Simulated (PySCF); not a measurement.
# Ways to converge the SCF of RbIn

The same problem is solved with other solver options, one edit a run.

Method: method and basis as typed in the scripts; program: PySCF 2.14.0.

2 further runs of the same task are left out: 1 for a known fault of the program, 1 that didn't finish.

### 1 Where the work starts

RbIn: 2 atoms, charge 0, spin multiplicity 1.

Bond lengths: Rb1–In2 3.450 Å.

### 2 The base run

File input.py:

```python
from pyscf import gto, scf, mp

mol = gto.M(
    atom='Rb 0 0 0; In 0 0 3.45',
    basis='def2-svp',
    ecp={'Rb': 'def2-svp', 'In': 'def2-svp'},
    charge=0,
    spin=0,
    symmetry=True,
    verbose=4,
)
mf = scf.RHF(mol)
mf.kernel()
mp.MP2(mf, frozen=4).kernel()
mf.dip_moment()
print('orbital energies (hartree):', mf.mo_energy[..., max(0, mol.nelec[1]-3):mol.nelec[0]+3].round(4))
```

On the command line:

```sh
python input.py
```

Its log is not repeated here.

Base result: E(SCF) = -212.986882 Eh, 11 cycles, E(MP2) − E(SCF) = -0.12740 Eh, μ = 5.55 D (of the SCF density).

The bond length is a typed value, not an optimised one.

### 3 Smearing width 0.01 hartree

Variant 1 changes smearing width: none → 0.01 hartree; step after the SCF: mp2 → none.

input.py, as its differences from that of step 2:

```diff
@@ -1,2 +1,2 @@
-from pyscf import gto, scf, mp
+from pyscf import gto, scf
 
@@ -12,4 +12,4 @@
 mf = scf.RHF(mol)
+mf = scf.addons.smearing_(mf, sigma=0.01, method='fermi')
 mf.kernel()
-mp.MP2(mf, frozen=4).kernel()
 mf.dip_moment()
```

On the command line:

```sh
python input.py
```

Log:

```text
PySCF version 2.14.0

[INPUT] verbose = 4
[INPUT] num. atoms = 2
[INPUT] num. electrons = 30
[INPUT] charge = 0
[INPUT] spin (= nelec alpha-beta = 2S) = 0
[INPUT] symmetry True subgroup None
[INPUT] Mole.unit = angstrom
[INPUT] Symbol           X                Y                Z      unit          X                Y                Z       unit  Magmom
[INPUT]  1 Rb     0.000000000000   0.000000000000   0.000000000000 AA    0.000000000000   0.000000000000   0.000000000000 Bohr   0.0
[INPUT]  2 In     0.000000000000   0.000000000000   3.450000000000 AA    0.000000000000   0.000000000000   6.519555129749 Bohr   0.0

nuclear repulsion = 28.989708076487
point group symmetry = Coov
symmetry origin: [0.         0.         3.71463025]
symmetry axis x: [1. 0. 0.]
symmetry axis y: [0. 1. 0.]
symmetry axis z: [0. 0. 1.]
num. orbitals of irrep A1 = 20
num. orbitals of irrep E1x = 11
num. orbitals of irrep E1y = 11
num. orbitals of irrep E2x = 4
num. orbitals of irrep E2y = 4
number of shells = 20
number of NR pGTOs = 96
number of NR cGTOs = 50
basis = def2-svp
ecp = {'Rb': 'def2-svp', 'In': 'def2-svp'}

******** <class 'pyscf.scf.smearing.SmearingSymAdaptedRHF'> ********
method = SmearingSymAdaptedRHF
initial guess = minao
damping factor = 0
level_shift factor = 0
DIIS = <class 'pyscf.scf.diis.CDIIS'>
diis_start_cycle = 1
diis_space = 8
diis_damp = 0
SCF conv_tol = 1e-09
SCF conv_tol_grad = None
SCF max_cycles = 50
direct_scf = True
direct_scf_tol = 1e-13
Freeze 0 electrons in irreps []
    30 free electrons in irreps A1 E1x E1y E2x E2y
Set gradient conv threshold to 3.16228e-05
Initial guess from minao.
init E= -188.521534906529
    sigma = 0.01  Optimized mu = -0.545548103878  entropy = 3.13632645646
    Total E(T) = -212.393893151407  Free energy = -212.425256415972  E0 = -212.409574783689
cycle= 1 E= -212.393893151407  delta_E= -23.9  |g|= 1.09  |ddm|= 11.9
    sigma = 0.01  Optimized mu = -0.00984886428032  entropy = 2.17501247239
    Total E(T) = -212.651725269699  Free energy = -212.673475394423  E0 = -212.662600332061
cycle= 2 E= -212.651725269699  delta_E= -0.258  |g|= 0.63  |ddm|= 4.01
    sigma = 0.01  Optimized mu = -0.0901004498234  entropy = 1.90040473291
    Total E(T) = -212.916980581892  Free energy = -212.935984629221  E0 = -212.926482605556
cycle= 3 E= -212.916980581892  delta_E= -0.265  |g|= 0.252  |ddm|= 2.05
    sigma = 0.01  Optimized mu = -0.0569300909176  entropy = 0.255352303019
    Total E(T) = -212.981995504239  Free energy = -212.984549027269  E0 = -212.983272265754
cycle= 4 E= -212.981995504239  delta_E= -0.065  |g|= 0.0332  |ddm|= 0.575
    sigma = 0.01  Optimized mu = -0.0706609684187  entropy = 0.0325827142083
    Total E(T) = -212.986227011758  Free energy = -212.9865528389  E0 = -212.986389925329
cycle= 5 E= -212.986227011758  delta_E= -0.00423  |g|= 0.00989  |ddm|= 0.209
    sigma = 0.01  Optimized mu = -0.0697867568581  entropy = 0.0288529111935
    Total E(T) = -212.986604511619  Free energy = -212.986893040731  E0 = -212.986748776175
cycle= 6 E= -212.986604511619  delta_E= -0.000377  |g|= 0.00328  |ddm|= 0.133
    sigma = 0.01  Optimized mu = -0.068921907922  entropy = 0.0300666935921
    Total E(T) = -212.986614641891  Free energy = -212.986915308826  E0 = -212.986764975359
cycle= 7 E= -212.986614641891  delta_E= -1.01e-05  |g|= 0.000446  |ddm|= 0.0341
    sigma = 0.01  Optimized mu = -0.0687505563593  entropy = 0.0305259526978
    Total E(T) = -212.986611578853  Free energy = -212.98691683838  E0 = -212.986764208617
cycle= 8 E= -212.986611578853  delta_E= 3.06e-06  |g|= 0.000212  |ddm|= 0.00865
    sigma = 0.01  Optimized mu = -0.0687909113046  entropy = 0.0303631601466
    Total E(T) = -212.986613401182  Free energy = -212.986917032783  E0 = -212.986765216982
cycle= 9 E= -212.986613401182  delta_E= -1.82e-06  |g|= 5.02e-05  |ddm|= 0.00413
    sigma = 0.01  Optimized mu = -0.0687958581402  entropy = 0.030362171224
    Total E(T) = -212.986613434521  Free energy = -212.986917056233  E0 = -212.986765245377
cycle= 10 E= -212.986613434521  delta_E= -3.33e-08  |g|= 1.96e-05  |ddm|= 0.00182
    sigma = 0.01  Optimized mu = -0.0687953081311  entropy = 0.0303668083585
    Total E(T) = -212.986613389606  Free energy = -212.98691705769  E0 = -212.986765223648
cycle= 11 E= -212.986613389606  delta_E= 4.49e-08  |g|= 1.17e-05  |ddm|= 0.000444
    sigma = 0.01  Optimized mu = -0.0687971776978  entropy = 0.0303615713891
    Total E(T) = -212.98661344205  Free energy = -212.986917057764  E0 = -212.986765249907
cycle= 12 E= -212.98661344205  delta_E= -5.24e-08  |g|= 1.19e-06  |ddm|= 7.76e-05
    sigma = 0.01  Optimized mu = -0.0687971796591  entropy = 0.0303614498031
    Total E(T) = -212.98661344327  Free energy = -212.986917057768  E0 = -212.986765250519
cycle= 13 E= -212.98661344327  delta_E= -1.22e-09  |g|= 1.42e-07  |ddm|= 1.48e-05
    sigma = 0.01  Optimized mu = -0.0687971534672  entropy = 0.03036144939
    Total E(T) = -212.986613443274  Free energy = -212.986917057768  E0 = -212.986765250521
cycle= 14 E= -212.986613443274  delta_E= -3.98e-12  |g|= 4.47e-08  |ddm|= 3.09e-06
    sigma = 0.01  Optimized mu = -0.0687971563972  entropy = 0.0303614400662
    Total E(T) = -212.986613443368  Free energy = -212.986917057768  E0 = -212.986765250568
Extra cycle  E= -212.986613443368  delta_E= -9.35e-11  |g|= 8.78e-09  |ddm|= 2.35e-07
converged SCF energy = -212.986613443368
Dipole moment(X, Y, Z, Debye):  0.00000,  0.00000, -5.53630
orbital energies (hartree): [-0.7957 -0.3802 -0.1391  0.0066  0.0184  0.0184]
```

Run time: 0.75 s. Hardware: 1 thread, shared host.

Result: E(SCF) = -212.986613 Eh (+0.0073 eV from the base), 14 cycles, μ = 5.54 D.

The energy is that at the smeared occupations, without the entropy term.

### 4 Damping 0.2

Variant 2 changes damping: none → 0.2.

input.py, as its differences from that of step 2:

```diff
@@ -12,2 +12,4 @@
 mf = scf.RHF(mol)
+mf.damp = 0.2
+mf.diis_start_cycle = 8
 mf.kernel()
```

On the command line:

```sh
python input.py
```

Log (excerpt; [...] marks lines left out):

```text
[lines on the frontier levels of each cycle are left out]
[... 30 set-up lines left out, the same as in an earlier log ...]
******** <class 'pyscf.scf.hf_symm.SymAdaptedRHF'> ********
method = SymAdaptedRHF
[... 1 set-up line left out, the same as in an earlier log ...]
damping factor = 0.2
[... 2 set-up lines left out, the same as in an earlier log ...]
diis_start_cycle = 8
[... 11 set-up lines left out, the same as in an earlier log ...]
init E= -188.521534906529
cycle= 1 E= -212.526107055057  delta_E=  -24  |g|= 1.25  |ddm|=   12
cycle= 2 E= -212.980151135727  delta_E= -0.454  |g|= 0.243  |ddm|= 3.36
cycle= 3 E= -212.986005773847  delta_E= -0.00585  |g|= 0.057  |ddm|= 0.272
cycle= 4 E= -212.986672273471  delta_E= -0.000666  |g|= 0.0156  |ddm|= 0.0896
cycle= 5 E= -212.986819273235  delta_E= -0.000147  |g|= 0.00556  |ddm|= 0.0402
cycle= 6 E= -212.986861247013  delta_E= -4.2e-05  |g|= 0.00276  |ddm|= 0.0205
cycle= 7 E= -212.986874665413  delta_E= -1.34e-05  |g|= 0.00154  |ddm|= 0.0113
cycle= 8 E= -212.986879987942  delta_E= -5.32e-06  |g|= 0.000736  |ddm|= 0.00815
cycle= 9 E= -212.986881279318  delta_E= -1.29e-06  |g|= 0.000365  |ddm|= 0.00406
cycle= 10 E= -212.986881720621  delta_E= -4.41e-07  |g|= 3.32e-05  |ddm|= 0.00407
cycle= 11 E= -212.986881724435  delta_E= -3.81e-09  |g|= 8.81e-06  |ddm|= 0.000579
cycle= 12 E= -212.98688172481  delta_E= -3.74e-10  |g|= 3.03e-06  |ddm|= 0.000225
Extra cycle  E= -212.986881724824  delta_E= -1.41e-11  |g|= 1.36e-06  |ddm|= 2.39e-05
converged SCF energy = -212.986881724824

******** <class 'pyscf.mp.mp2.RMP2'> ********
nocc = 11, nmo = 46
frozen orbitals 4
E(RMP2) = -213.114278300901  E_corr = -0.127396576076934
E(SCS-RMP2) = -213.111913957651  E_corr = -0.125032232827001
E_corr(same-spin) = -0.0321272982292156
E_corr(oppo-spin) = -0.0952692778477189
Dipole moment(X, Y, Z, Debye):  0.00000,  0.00000, -5.54933
orbital energies (hartree): [-0.7956 -0.3801 -0.1391  0.0066  0.0185  0.0185]
```

Run time: 0.83 s. Hardware: 1 thread, shared host.

Result: E(SCF) = -212.986882 Eh (no change), 12 cycles, E(MP2) − E(SCF) = -0.12740 Eh, μ = 5.55 D (of the SCF density).

The script also starts DIIS later, which adds to the count of cycles.

### 5 Damping 0.95

Variant 3 changes damping: none → 0.95.

input.py, as its differences from that of step 2:

```diff
@@ -12,2 +12,4 @@
 mf = scf.RHF(mol)
+mf.damp = 0.95
+mf.diis_start_cycle = 8
 mf.kernel()
```

On the command line:

```sh
python input.py
```

Log (excerpt; [...] marks lines left out):

```text
[lines on the frontier levels of each cycle are left out]
[... 33 set-up lines left out, the same as in an earlier log ...]
damping factor = 0.95
[... 14 set-up lines left out, the same as in an earlier log ...]
init E= -188.521534906529
cycle= 1 E= -212.526107055057  delta_E=  -24  |g|= 1.25  |ddm|=   12
cycle= 2 E= -212.562296340275  delta_E= -0.0362  |g|=  1.2  |ddm|= 0.209
cycle= 3 E= -212.59672282077  delta_E= -0.0344  |g|= 1.15  |ddm|= 0.201
cycle= 4 E= -212.629340830468  delta_E= -0.0326  |g|= 1.09  |ddm|= 0.192
cycle= 5 E= -212.660119961383  delta_E= -0.0308  |g|= 1.04  |ddm|= 0.184
cycle= 6 E= -212.689045874931  delta_E= -0.0289  |g|= 0.996  |ddm|= 0.175
cycle= 7 E= -212.716120371667  delta_E= -0.0271  |g|= 0.949  |ddm|= 0.166
cycle= 8 E= -212.932035413703  delta_E= -0.216  |g|= 0.447  |ddm|= 2.92
cycle= 9 E= -212.978079100865  delta_E= -0.046  |g|= 0.176  |ddm|= 1.01
cycle= 10 E= -212.986420424364  delta_E= -0.00834  |g|= 0.0146  |ddm|= 0.328
cycle= 11 E= -212.986841139122  delta_E= -0.000421  |g|= 0.00343  |ddm|= 0.127
cycle= 12 E= -212.986877670918  delta_E= -3.65e-05  |g|= 0.00131  |ddm|= 0.0356
cycle= 13 E= -212.986881453136  delta_E= -3.78e-06  |g|= 0.000335  |ddm|= 0.0123
cycle= 14 E= -212.986881704111  delta_E= -2.51e-07  |g|= 6.36e-05  |ddm|= 0.00347
cycle= 15 E= -212.986881721822  delta_E= -1.77e-08  |g|= 2.77e-05  |ddm|= 0.00138
cycle= 16 E= -212.986881724492  delta_E= -2.67e-09  |g|= 9.2e-06  |ddm|= 0.000594
cycle= 17 E= -212.986881724818  delta_E= -3.26e-10  |g|= 2.28e-06  |ddm|= 0.000208
Extra cycle  E= -212.986881724827  delta_E= -8.84e-12  |g|= 1.1e-06  |ddm|= 1.28e-05
converged SCF energy = -212.986881724827

******** <class 'pyscf.mp.mp2.RMP2'> ********
nocc = 11, nmo = 46
frozen orbitals 4
E(RMP2) = -213.11427830249  E_corr = -0.127396577663117
E(SCS-RMP2) = -213.111913961861  E_corr = -0.125032237033284
E_corr(same-spin) = -0.0321272955720646
E_corr(oppo-spin) = -0.095269282091052
Dipole moment(X, Y, Z, Debye):  0.00000,  0.00000, -5.54930
orbital energies (hartree): [-0.7956 -0.3801 -0.1391  0.0066  0.0185  0.0185]
```

Run time: 0.88 s. Hardware: 1 thread, shared host.

Result: E(SCF) = -212.986882 Eh (no change), 17 cycles, E(MP2) − E(SCF) = -0.12740 Eh, μ = 5.55 D (of the SCF density).

The script also starts DIIS later, which adds to the count of cycles.

### 6 Initial guess 1e

Variant 4 changes initial guess: minao → 1e.

input.py, as its differences from that of step 2:

```diff
@@ -12,2 +12,3 @@
 mf = scf.RHF(mol)
+mf.init_guess = '1e'
 mf.kernel()
```

On the command line:

```sh
python input.py
```

Log (excerpt; [...] marks lines left out):

```text
[lines on the frontier levels of each cycle are left out]
[... 32 set-up lines left out, the same as in an earlier log ...]
initial guess = 1e
[... 14 set-up lines left out, the same as in an earlier log ...]
Initial guess from hcore.
init E= -188.998846627989

WARN: E1x HOMO -0.541473414934267 > system LUMO -0.541473414934267

WARN: E1y LUMO -0.541473414934267 < system HOMO -0.541473414934267

cycle= 1 E= -145.516110665263  delta_E= 43.5  |g|= 6.77  |ddm|= 23.6
cycle= 2 E= -182.576680080267  delta_E= -37.1  |g|= 6.76  |ddm|= 23.5
cycle= 3 E= -203.522809751051  delta_E= -20.9  |g|=  3.3  |ddm|= 7.21

WARN: A1 HOMO -0.0649209267014808 > system LUMO -0.0645715736232084

WARN: E1x LUMO -0.0645715736232084 < system HOMO -0.0649209267014808

WARN: E1y LUMO -0.0645715736232084 < system HOMO -0.0649209267014808

cycle= 4 E= -212.74335371414  delta_E= -9.22  |g|= 0.864  |ddm|= 8.37
cycle= 5 E= -212.85813753911  delta_E= -0.115  |g|= 0.484  |ddm|= 1.48
cycle= 6 E= -212.943280674489  delta_E= -0.0851  |g|= 0.232  |ddm|= 0.759
cycle= 7 E= -212.982593877147  delta_E= -0.0393  |g|= 0.0376  |ddm|= 0.851
cycle= 8 E= -212.985955342935  delta_E= -0.00336  |g|= 0.0175  |ddm|= 0.268
cycle= 9 E= -212.986817405709  delta_E= -0.000862  |g|= 0.00472  |ddm|= 0.166
cycle= 10 E= -212.986875306442  delta_E= -5.79e-05  |g|= 0.00123  |ddm|= 0.0578
cycle= 11 E= -212.986880841634  delta_E= -5.54e-06  |g|= 0.000421  |ddm|= 0.0216
cycle= 12 E= -212.986881680194  delta_E= -8.39e-07  |g|= 0.000142  |ddm|= 0.0112
cycle= 13 E= -212.986881722301  delta_E= -4.21e-08  |g|= 2.78e-05  |ddm|= 0.0021
cycle= 14 E= -212.986881724731  delta_E= -2.43e-09  |g|= 5.97e-06  |ddm|= 0.000452
cycle= 15 E= -212.986881724828  delta_E= -9.73e-11  |g|= 1.13e-06  |ddm|= 7.29e-05
Extra cycle  E= -212.98688172483  delta_E= -1.93e-12  |g|= 4.57e-07  |ddm|= 1.09e-05
converged SCF energy = -212.98688172483

******** <class 'pyscf.mp.mp2.RMP2'> ********
nocc = 11, nmo = 46
frozen orbitals 4
E(RMP2) = -213.114278387714  E_corr = -0.127396662884424
E(SCS-RMP2) = -213.111914051307  E_corr = -0.125032326476608
E_corr(same-spin) = -0.0321273103669627
E_corr(oppo-spin) = -0.0952693525174612
Dipole moment(X, Y, Z, Debye):  0.00000,  0.00000, -5.54919
orbital energies (hartree): [-0.7956 -0.3801 -0.1391  0.0066  0.0185  0.0185]
```

Wall time 0.9 s (1 thread, shared host).

Result: E(SCF) = -212.986882 Eh (no change), 15 cycles, E(MP2) − E(SCF) = -0.12740 Eh, μ = 5.55 D (of the SCF density).

### 7 All runs together

```tsv
run	E(SCF) (hartree)	from base (eV)	cycles	gap (eV)	SCF dipole (D)	after the SCF
base	-212.986882	0	11	3.96	5.55	MP2 correlation -3.467 eV, core frozen
smearing width 0.01 hartree	-212.986613	+0.0073	14	n/a	5.54	n/a
damping 0.2	-212.986882	0.0000	12	3.96	5.55	MP2 correlation -3.467 eV, core frozen
damping 0.95	-212.986882	0.0000	17	3.96	5.55	MP2 correlation -3.467 eV, core frozen
initial guess 1e	-212.986882	0.0000	15	3.96	5.55	MP2 correlation -3.467 eV, core frozen
```

Wall time on 1 thread, shared host, start-up included: base 0.89 s; smearing width 0.01 hartree 0.75 s; damping 0.2 0.83 s; damping 0.95 0.88 s; initial guess 1e 0.9 s.

Distance from each run's final energy (log10 hartree) by cycle:

```tsv
run	cycle 1	cycle 2	cycle 3	cycle 5	cycle 8	cycle 12
base	-0.3	-0.7	-1.9	-3.7	-6.9	done
smearing width 0.01 hartree	-0.2	-0.5	-1.2	-3.4	-5.7	-8.9
damping 0.2	-0.3	-2.2	-3.1	-4.2	-5.8	-10.9
damping 0.95	-0.3	-0.4	-0.4	-0.5	-1.3	-5.4
initial guess 1e	1.8	1.5	1.0	-0.9	-3.0	-7.4
```

In words: The SCF energy stays the same, to the digits that matter, with damping 0.2 or damping 0.95 or initial guess 1e. The base needs 11 cycles and the run with damping 0.95 needs 17.
